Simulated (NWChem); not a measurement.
Species: ethylene glycol (C2H6O2); SMILES OCCO

```xyz
10

O     -0.5854    -1.2983    -0.1735
C      0.6018    -0.6786     0.2661
C      0.5721     0.7317    -0.2799
O     -0.5727     1.4075     0.1481
H     -0.7204    -2.1096     0.3237
H      0.6459    -0.6349     1.3716
H      1.5061    -1.2094    -0.0924
H      1.4554     1.2877     0.0732
H      0.6346     0.6835    -1.3872
H     -1.3008     0.7902    -0.0032
```
Atoms are numbered in this order, from 1.

Results from NWChem. Pople sets run with spherical d functions. Coordinates come from a PBE0/def2-SVP optimisation. B3LYP is NWChem's, with the RPA form of VWN correlation. Total energies compare along this basis series because the functional is fixed.

```csv
level,basis functions,energy (Ha),highest occupied level (eV),orbital gap (eV),dipole (D)
B3LYP/STO-3G,26,-227.1601,-3.59,11.74,2.13
B3LYP/3-21G,48,-228.9628,-6.49,8.79,2.82
B3LYP/6-31G*,68,-230.2360,-7.00,8.71,2.61
B3LYP/6-31+G*,84,-230.2550,-7.49,7.24,2.84
B3LYP/def2-SVP,86,-230.0789,-7.12,8.20,2.56
B3LYP/def2-SVPD,134,-230.1084,-7.59,7.55,2.65
B3LYP/def2-TZVP,160,-230.3560,-7.46,7.85,2.60
B3LYP/6-311++G**,130,-230.3344,-7.55,7.01,2.77
B3LYP/aug-cc-pVTZ,322,-230.3556,-7.56,6.98,2.56
```
